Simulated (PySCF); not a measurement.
# BHBr (SMILES [BH]Br): levels of theory compared

Wanted: a comparison of 3 runs (U-wB97X-V/STO-3G, UM06-2X/STO-3G, UMP2/STO-3G) of BHBr. The job is set up through a Python script.

The calculation is run with PySCF 2.14.0.

**1. The system as given**

The species is BHBr (3 atoms), meant as a doublet with charge 0. As SMILES, `[BH]Br`. The B1–Br2 distance was set to 5.229 Å, away from the relaxed value. At this shape the atoms don't form one bonded unit as the SMILES string has it.

Bond lengths: B1–H3 1.193 Å.

**2. The energy at U-wB97X-V/STO-3G (run 1)**

input.py reads:

```python
from pyscf import gto, dft

mol = gto.M(
    atom='B -2.390422 -2.478178 -1.601614; Br 1.181000 0.563200 0.709800; H -3.393322 -2.060178 -2.093214',
    spin=1,
    basis='sto-3g',
    max_memory=1860,
    verbose=3,
)

ks = dft.UKS(mol, xc='wb97x-v')
ks.grids.level = 5
ks.conv_tol = 1e-10
ks.nlcgrids.level = 1
ks.kernel()
if not ks.converged:
    ks = ks.newton().run(ks.mo_coeff, ks.mo_occ)

energy = ks.e_tot
print(f'total energy: {energy:.8f} hartree')
```

Run with:

```bash
$ OMP_NUM_THREADS=1 python input.py
```

The log of the run:

```text
WARN: HOMO -0.174577491976682 >= LUMO -0.174577491976683

WARN: HOMO 0.0393832033034682 >= LUMO 0.0393851392907442

converged SCF energy = -2570.69442432926  <S^2> = 0.75000001  2S+1 = 2
total energy: -2570.69442433 hartree
```

It took 65 s on 1 thread of Arm Neoverse N1, shared host; peak memory 0.21 GiB.

**3. The energy at UM06-2X/STO-3G (run 2)**

calc.py reads:

```python
from pyscf import gto, dft

mol = gto.M(
    atom=[
    ('B', (-2.390422, -2.478178, -1.601614)),
    ('Br', (1.181000, 0.563200, 0.709800)),
    ('H', (-3.393322, -2.060178, -2.093214)),
],
    max_memory=1860,
    verbose=4,
    basis='sto-3g',
    spin=1,
)

myscf = dft.UKS(mol)
myscf.xc = 'm06-2x'
myscf.conv_tol = 1e-10
myscf.grids.level = 5
myscf.kernel()
if not myscf.converged:
    myscf = myscf.newton().run(myscf.mo_coeff, myscf.mo_occ)

energy = myscf.e_tot
print(f'total energy: {energy:.8f} hartree')
```

Run with:

```bash
$ OMP_NUM_THREADS=1 python calc.py
```

The log of the run:

```text
PySCF version 2.14.0

[INPUT] num. atoms = 3
[INPUT] num. electrons = 41
[INPUT] charge = 0
[INPUT] spin (= nelec alpha-beta = 2S) = 1
[INPUT] symmetry False subgroup None
[INPUT] Mole.unit = angstrom
[INPUT] Symbol           X                Y                Z      unit          X                Y                Z       unit  Magmom
[INPUT]  1 B     -2.390422000000  -2.478178000000  -1.601614000000 AA   -4.517242902135  -4.683077707922  -3.026611817269 Bohr   0.0
[INPUT]  2 Br     1.181000000000   0.563200000000   0.709800000000 AA    2.231766553111   1.064293753355   1.341327603216 Bohr   0.0
[INPUT]  3 H     -3.393322000000  -2.060178000000  -2.093214000000 AA   -6.412449232461  -3.893172187854  -3.955601180105 Bohr   0.0

nuclear repulsion = 23.0284446594535
number of shells = 12
number of NR pGTOs = 72
number of NR cGTOs = 24
basis = sto-3g
ecp = {}

[... 35 lines left out ...]
WARN: HOMO -0.183787023320741 >= LUMO -0.183787023320771
[... 5 lines left out ...]
WARN: HOMO 0.0832884546465285 >= LUMO 0.0832910850230401
[... 122 lines left out ...]
converged SCF energy = -2570.89460108446  <S^2> = 0.75000001  2S+1 = 2
total energy: -2570.89460108 hartree
```

Wall time 23 s (1 thread of Arm Neoverse N1, shared host); peak memory 0.22 GiB.

**4. A single-point energy at UMP2/STO-3G (run 3)**

mol.xyz reads:

```xyz
3
BBrH
B     -2.390422    -2.478178    -1.601614
Br     1.181000     0.563200     0.709800
H     -3.393322    -2.060178    -2.093214
```

input.py reads:

```python
from pyscf import gto, mp

molecule = gto.Mole()
molecule.atom = 'mol.xyz'
molecule.basis = 'sto-3g'
molecule.max_memory = 1860
molecule.spin = 1
molecule.verbose = 4
molecule.build()

myscf = molecule.UHF()
myscf.conv_tol = 1e-10
myscf.kernel()
if not myscf.converged:
    myscf = myscf.newton().run(myscf.mo_coeff, myscf.mo_occ)

pt = mp.MP2(myscf, frozen=10).run()
e_final = pt.e_tot
print('Final energy', e_final)
```

Run with:

```bash
$ OMP_NUM_THREADS=1 python input.py
```

The log of the run:

```text
PySCF version 2.14.0

[INPUT] num. atoms = 3
[INPUT] num. electrons = 41
[INPUT] charge = 0
[INPUT] spin (= nelec alpha-beta = 2S) = 1
[INPUT] symmetry False subgroup None
[INPUT] Mole.unit = angstrom
[INPUT] Symbol           X                Y                Z      unit          X                Y                Z       unit  Magmom
[INPUT]  1 B     -2.390422000000  -2.478178000000  -1.601614000000 AA   -4.517242902135  -4.683077707922  -3.026611817269 Bohr   0.0
[INPUT]  2 Br     1.181000000000   0.563200000000   0.709800000000 AA    2.231766553111   1.064293753355   1.341327603216 Bohr   0.0
[INPUT]  3 H     -3.393322000000  -2.060178000000  -2.093214000000 AA   -6.412449232461  -3.893172187854  -3.955601180105 Bohr   0.0

nuclear repulsion = 23.0284446594535
number of shells = 12
number of NR pGTOs = 72
number of NR cGTOs = 24
basis = sto-3g
ecp = {}

[... 24 lines left out ...]
WARN: HOMO 0.0031073792752459 >= LUMO 0.0031112080431141
[... 16 lines left out ...]
WARN: beta  nocc = 20  HOMO -0.0388166538692766 >= LUMO -0.0386333516169028
[... 1 line left out ...]
WARN: HOMO -0.0388166538692766 >= LUMO -0.0386333516169028
[... 63 lines left out ...]
converged SCF energy = -2569.38732958113  <S^2> = 1.750492  2S+1 = 2.828775
[... 1 line left out ...]
******** <class 'pyscf.mp.ump2.UMP2'> ********
nocc = (np.int64(11), np.int64(10)), nmo = (14, 14)
frozen orbitals 10
E(UMP2) = -2569.40013172756  E_corr = -0.0128021464340745
E(SCS-UMP2) = -2569.4026912353  E_corr = -0.0153616541751743
E_corr(same-spin) = -1.06332197891865e-06
E_corr(oppo-spin) = -0.0128010831120955
Final energy -2569.4001317275615
```

Wall time 1.5 s (1 thread of Arm Neoverse N1, shared host); peak memory 0.12 GiB.

**5. Overview of the runs**

```
run             level  nlc grid  integration grid  frozen core orbitals   energy (Eh)  dipole moment (D) of the reference  HOMO energy (eV)  LUMO energy (eV)  wall time
  1  U-wB97X-V/STO-3G         1                 5                     –  -2570.694424                                0.98             -5.82              0.00       65 s
  2    UM06-2X/STO-3G         –                 5                     –  -2570.894601                                0.97             -4.59             -1.18       23 s
  3       UMP2/STO-3G         –                 –                    10  -2569.400132                                0.52             -6.66              2.83      1.5 s
```

**6. What came out**

| quantity | value |
| --- | --- |
| run 3: total energy | -2569.40013 Eh |
| run 3: dipole moment (Hartree–Fock density) | 0.52 D |
| run 3: HOMO energy (Hartree–Fock orbitals) (highest over α and β) | -6.66 eV |
| run 3: LUMO energy (Hartree–Fock orbitals) (lowest over α and β) | 2.83 eV |
| run 3: correlation energy (10 core orbitals frozen) | -12.8 mEh |
| run 3: ⟨S²⟩ of the reference determinant | 1.750 |

Totals of different functionals can't be ranked against each other. In runs 1, 2, 3 the basis is minimal, so dipoles, gaps and forces are rough. Spin contamination of the reference: run 3 ⟨S²⟩ = 1.75. Values this far off mean a mixture of spin states, so those rows aren't the state named. All runs together took 89 s, the longest 65 s.
